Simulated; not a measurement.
# Shell filling in a Woods-Saxon well (radius 1.58 bohr*, depth 42.0 hartree*, edge 0.18 bohr*), N = 22 to 29

Aim: add electrons one at a time to a Woods-Saxon well (radius 1.58 bohr*, depth 42.0 hartree*, edge 0.18 bohr*), try the lowest free levels for each, keep the configuration of least energy, and see where shells close.

Method: non-relativistic spin-polarised Kohn-Sham, PBEsol, spherically averaged shells; computed with a radial solver, version 2.

**1. What is given**

```
well                     : a Woods-Saxon well (radius 1.58 bohr*, depth 42.0 hartree*, edge 0.18 bohr*)
functional               : PBEsol
levels                   : named by radial order: 1s, 1p, 1d, 2s, 1f and so on
units                    : effective atomic units, hartree* and bohr*
configuration carried in : 1s2 1p6 1d10 2s2 1f(up 1, down 0) (N = 21, energy -532.850360)
```

**2. 22 electrons**

Candidate: add 1f up. Settings:

```ini
kind = woods-saxon
xc = PBESOL
radius = 1.58  # bohr
depth = 42.0  # hartree
edge = 0.18  # bohr
z = 0  # e
electrons = 22
background = 0  # e
configuration = 1s2 1p6 1d10 2s2 1f(up 2, down 0)
```

The run is started by

```bash
> python run_model.py task.json out
```

task.json names the series; the program runs every candidate in turn, and a move starts from the lowest state found so far. In the records, mag is the spin moment and err the last SCF error; their hartree and bohr are effective units.

Main fields of the result record, rounded:

```text
{
  "status": "converged",
  "energy_total [hartree]": -544.962618,
  "energy_kinetic [hartree]": 107.6539,
  "energy_external [hartree]": -847.9507,
  "energy_hartree [hartree]": 217.1252,
  "energy_xc [hartree]": -21.79102,
  "energy_background [hartree]": 0.0,
  "orbitals [level, occupation, hartree, mean radius in bohr]": [
    ["1s up", 1, -18.764, 0.867331],
    ["1p up", 3, -17.0608, 0.976223],
    ["1d up", 5, -14.6674, 1.05708],
    ["2s up", 1, -12.5793, 0.816589],
    ["1f up", 2, -11.7307, 1.12384],
    ["1s down", 1, -18.7159, 0.864605],
    ["1p down", 3, -17.0009, 0.974765],
    ["1d down", 5, -14.6, 1.05632],
    ["2s down", 1, -12.5434, 0.817617]
  ],
  "r2_mean [bohr^2]": 1.082377,
  "mag [bohr magneton]": 2,
  "err": 1.1e-09
}
```

Candidate: add 1f down. Changed: configuration = 1s2 1p6 1d10 2s2 1f(up 1, down 1).

Result:

```text
{
  "status": "converged",
  "energy_total [hartree]": -544.926731,
  "energy_kinetic [hartree]": 107.6502,
  "energy_external [hartree]": -847.9443,
  "energy_hartree [hartree]": 217.1219,
  "energy_xc [hartree]": -21.75457,
  "energy_background [hartree]": 0.0,
  "orbitals [level, occupation, hartree, mean radius in bohr]": [
    ["1s up", 1, -18.7408, 0.866025],
    ["1p up", 3, -17.032, 0.975537],
    ["1d up", 5, -14.635, 1.05673],
    ["2s up", 1, -12.5624, 0.81708],
    ["1f up", 1, -11.6963, 1.1237],
    ["1s down", 1, -18.7408, 0.866025],
    ["1p down", 3, -17.032, 0.975537],
    ["1d down", 5, -14.635, 1.05673],
    ["2s down", 1, -12.5624, 0.81708],
    ["1f down", 1, -11.6963, 1.1237]
  ],
  "r2_mean [bohr^2]": 1.082411,
  "mag [bohr magneton]": 0,
  "err": 2.2e-10
}
```

Candidate: add 2p up. Changed: configuration = 1s2 1p6 1d10 2s2 1f(up 1, down 0) 2p(up 1, down 0).

Result:

```text
{
  "status": "converged",
  "energy_total [hartree]": -542.376268,
  "energy_kinetic [hartree]": 108.4976,
  "energy_external [hartree]": -847.0982,
  "energy_hartree [hartree]": 217.9318,
  "energy_xc [hartree]": -21.7075,
  "energy_background [hartree]": 0.0,
  "orbitals [level, occupation, hartree, mean radius in bohr]": [
    ["1s up", 1, -18.7043, 0.872313],
    ["1p up", 3, -17.0223, 0.978746],
    ["1d up", 5, -14.6418, 1.05877],
    ["2s up", 1, -12.49, 0.81809],
    ["1f up", 1, -11.7147, 1.12511],
    ["2p up", 1, -9.10933, 0.946259],
    ["1s down", 1, -18.6406, 0.873747],
    ["1p down", 3, -16.965, 0.979154],
    ["1d down", 5, -14.5868, 1.05854],
    ["2s down", 1, -12.4072, 0.816268]
  ],
  "r2_mean [bohr^2]": 1.07599,
  "mag [bohr magneton]": 2,
  "err": 7.4e-10
}
```

Candidate: move 1f up to 1f down: the same state as a run above.

Candidate: move 2s down to 1f up. Changed: configuration = 1s2 1p6 1d10 2s(up 1, down 0) 1f(up 3, down 0).

Result:

```text
{
  "status": "converged",
  "energy_total [hartree]": -544.130082,
  "energy_kinetic [hartree]": 109.6306,
  "energy_external [hartree]": -847.588,
  "energy_hartree [hartree]": 215.7903,
  "energy_xc [hartree]": -21.96296,
  "energy_background [hartree]": 0.0,
  "orbitals [level, occupation, hartree, mean radius in bohr]": [
    ["1s up", 1, -18.9116, 0.854025],
    ["1p up", 3, -17.1496, 0.97107],
    ["1d up", 5, -14.7295, 1.05465],
    ["2s up", 1, -12.8463, 0.814427],
    ["1f up", 3, -11.7788, 1.12251],
    ["1s down", 1, -18.78, 0.85797],
    ["1p down", 3, -17.0363, 0.97021],
    ["1d down", 5, -14.6118, 1.05337]
  ],
  "r2_mean [bohr^2]": 1.095706,
  "mag [bohr magneton]": 4,
  "err": 1.1e-09
}
```

Candidate: move 2s down to 1f down. Changed: configuration = 1s2 1p6 1d10 2s(up 1, down 0) 1f(up 2, down 1).

Result:

```text
{
  "status": "converged",
  "energy_total [hartree]": -544.04103,
  "energy_kinetic [hartree]": 109.6261,
  "energy_external [hartree]": -847.5722,
  "energy_hartree [hartree]": 215.7786,
  "energy_xc [hartree]": -21.87358,
  "energy_background [hartree]": 0.0,
  "orbitals [level, occupation, hartree, mean radius in bohr]": [
    ["1s up", 1, -18.8907, 0.852717],
    ["1p up", 3, -17.1229, 0.970407],
    ["1d up", 5, -14.6993, 1.05433],
    ["2s up", 1, -12.8312, 0.814968],
    ["1f up", 2, -11.7467, 1.1224],
    ["1s down", 1, -18.8056, 0.859503],
    ["1p down", 3, -17.0687, 0.97108],
    ["1d down", 5, -14.6488, 1.05386],
    ["1f down", 1, -11.6935, 1.12187]
  ],
  "r2_mean [bohr^2]": 1.095825,
  "mag [bohr magneton]": 2,
  "err": 8.9e-10
}
```

| candidate | configuration | above the lowest (hartree*) |
| --- | --- | --- |
| add 1f up | 1s2 1p6 1d10 2s2 1f(up 2, down 0) | lowest |
| add 1f down | 1s2 1p6 1d10 2s2 1f(up 1, down 1) | 0.0359 |
| add 2p up | 1s2 1p6 1d10 2s2 1f(up 1, down 0) 2p(up 1, down 0) | 2.59 |
| move 1f up to 1f down | 1s2 1p6 1d10 2s2 1f(up 1, down 1) | 0.0359 |
| move 2s down to 1f up | 1s2 1p6 1d10 2s(up 1, down 0) 1f(up 3, down 0) | 0.833 |
| move 2s down to 1f down | 1s2 1p6 1d10 2s(up 1, down 0) 1f(up 2, down 1) | 0.922 |

Kept: 1s2 1p6 1d10 2s2 1f(up 2, down 0).

**3. Electron number 23**

Candidate: add 1f up. Settings:

```ini
kind = woods-saxon
xc = PBESOL
radius = 1.58  # bohr
depth = 42.0  # hartree
edge = 0.18  # bohr
z = 0  # e
electrons = 23
background = 0  # e
configuration = 1s2 1p6 1d10 2s2 1f(up 3, down 0)
```

Main fields of the result record, rounded:

```text
{
  "status": "converged",
  "energy_total [hartree]": -556.311801,
  "energy_kinetic [hartree]": 115.107,
  "energy_external [hartree]": -883.9061,
  "energy_hartree [hartree]": 235.5094,
  "energy_xc [hartree]": -23.02215,
  "energy_background [hartree]": 0.0,
  "orbitals [level, occupation, hartree, mean radius in bohr]": [
    ["1s up", 1, -17.9479, 0.871637],
    ["1p up", 3, -16.2622, 0.979801],
    ["1d up", 5, -13.8867, 1.06025],
    ["2s up", 1, -11.7841, 0.817421],
    ["1f up", 3, -10.9677, 1.12674],
    ["1s down", 1, -17.8776, 0.867716],
    ["1p down", 3, -16.1752, 0.977735],
    ["1d down", 5, -13.789, 1.0592],
    ["2s down", 1, -11.7327, 0.818889]
  ],
  "r2_mean [bohr^2]": 1.098601,
  "mag [bohr magneton]": 3,
  "err": 1.2e-09
}
```

Candidate: add 1f down. Changed: configuration = 1s2 1p6 1d10 2s2 1f(up 2, down 1).

Result:

```text
{
  "status": "converged",
  "energy_total [hartree]": -556.242768,
  "energy_kinetic [hartree]": 115.0999,
  "energy_external [hartree]": -883.8937,
  "energy_hartree [hartree]": 235.503,
  "energy_xc [hartree]": -22.95206,
  "energy_background [hartree]": 0.0,
  "orbitals [level, occupation, hartree, mean radius in bohr]": [
    ["1s up", 1, -17.926, 0.87043],
    ["1p up", 3, -16.2352, 0.979185],
    ["1d up", 5, -13.8565, 1.05995],
    ["2s up", 1, -11.7688, 0.817869],
    ["1f up", 2, -10.9358, 1.12664],
    ["1s down", 1, -17.9027, 0.869132],
    ["1p down", 3, -16.2063, 0.978503],
    ["1d down", 5, -13.8241, 1.0596],
    ["2s down", 1, -11.7518, 0.818355],
    ["1f down", 1, -10.9014, 1.1265]
  ],
  "r2_mean [bohr^2]": 1.098663,
  "mag [bohr magneton]": 1,
  "err": 1.1e-09
}
```

Candidate: add 2p up. Changed: configuration = 1s2 1p6 1d10 2s2 1f(up 2, down 0) 2p(up 1, down 0).

Result:

```text
{
  "status": "converged",
  "energy_total [hartree]": -553.709955,
  "energy_kinetic [hartree]": 115.9427,
  "energy_external [hartree]": -883.0391,
  "energy_hartree [hartree]": 236.3103,
  "energy_xc [hartree]": -22.92392,
  "energy_background [hartree]": 0.0,
  "orbitals [level, occupation, hartree, mean radius in bohr]": [
    ["1s up", 1, -17.8895, 0.876655],
    ["1p up", 3, -16.225, 0.982333],
    ["1d up", 5, -13.8623, 1.06193],
    ["2s up", 1, -11.6952, 0.818864],
    ["1f up", 2, -10.9527, 1.12799],
    ["2p up", 1, -8.33133, 0.947902],
    ["1s down", 1, -17.803, 0.876876],
    ["1p down", 3, -16.1397, 0.982126],
    ["1d down", 5, -13.7761, 1.06141],
    ["2s down", 1, -11.5967, 0.817551]
  ],
  "r2_mean [bohr^2]": 1.092487,
  "mag [bohr magneton]": 3,
  "err": 9.6e-10
}
```

Candidate: move 1f up to 1f down: the same state as a run above.

Candidate: move 2s down to 1f up. Changed: configuration = 1s2 1p6 1d10 2s(up 1, down 0) 1f(up 4, down 0).

Result:

```text
{
  "status": "converged",
  "energy_total [hartree]": -555.526175,
  "energy_kinetic [hartree]": 117.0825,
  "energy_external [hartree]": -883.5562,
  "energy_hartree [hartree]": 234.1729,
  "energy_xc [hartree]": -23.22526,
  "energy_background [hartree]": 0.0,
  "orbitals [level, occupation, hartree, mean radius in bohr]": [
    ["1s up", 1, -18.0926, 0.858277],
    ["1p up", 3, -16.3488, 0.974612],
    ["1d up", 5, -13.9466, 1.05779],
    ["2s up", 1, -12.0498, 0.815191],
    ["1f up", 4, -11.0135, 1.1254],
    ["1s down", 1, -17.9406, 0.861098],
    ["1p down", 3, -16.21, 0.973192],
    ["1d down", 5, -13.8005, 1.05625]
  ],
  "r2_mean [bohr^2]": 1.111344,
  "mag [bohr magneton]": 5,
  "err": 1.2e-09
}
```

Candidate: move 2s down to 1f down. Changed: configuration = 1s2 1p6 1d10 2s(up 1, down 0) 1f(up 3, down 1).

Result:

```text
{
  "status": "converged",
  "energy_total [hartree]": -555.406171,
  "energy_kinetic [hartree]": 117.0746,
  "energy_external [hartree]": -883.5348,
  "energy_hartree [hartree]": 234.1584,
  "energy_xc [hartree]": -23.10447,
  "energy_background [hartree]": 0.0,
  "orbitals [level, occupation, hartree, mean radius in bohr]": [
    ["1s up", 1, -18.0729, 0.857052],
    ["1p up", 3, -16.3237, 0.974008],
    ["1d up", 5, -13.9183, 1.05751],
    ["2s up", 1, -12.036, 0.815694],
    ["1f up", 3, -10.9836, 1.12531],
    ["1s down", 1, -17.9664, 0.862627],
    ["1p down", 3, -16.2424, 0.974058],
    ["1d down", 5, -13.8374, 1.05674],
    ["1f down", 1, -10.8983, 1.12468]
  ],
  "r2_mean [bohr^2]": 1.111484,
  "mag [bohr magneton]": 3,
  "err": 1.2e-09
}
```

| candidate | configuration | above the lowest (hartree*) |
| --- | --- | --- |
| add 1f up | 1s2 1p6 1d10 2s2 1f(up 3, down 0) | lowest |
| add 1f down | 1s2 1p6 1d10 2s2 1f(up 2, down 1) | 0.0690 |
| add 2p up | 1s2 1p6 1d10 2s2 1f(up 2, down 0) 2p(up 1, down 0) | 2.60 |
| move 1f up to 1f down | 1s2 1p6 1d10 2s2 1f(up 2, down 1) | 0.0690 |
| move 2s down to 1f up | 1s2 1p6 1d10 2s(up 1, down 0) 1f(up 4, down 0) | 0.786 |
| move 2s down to 1f down | 1s2 1p6 1d10 2s(up 1, down 0) 1f(up 3, down 1) | 0.906 |

Lowest: 1s2 1p6 1d10 2s2 1f(up 3, down 0).

(Part 1 of 3 ends here.)
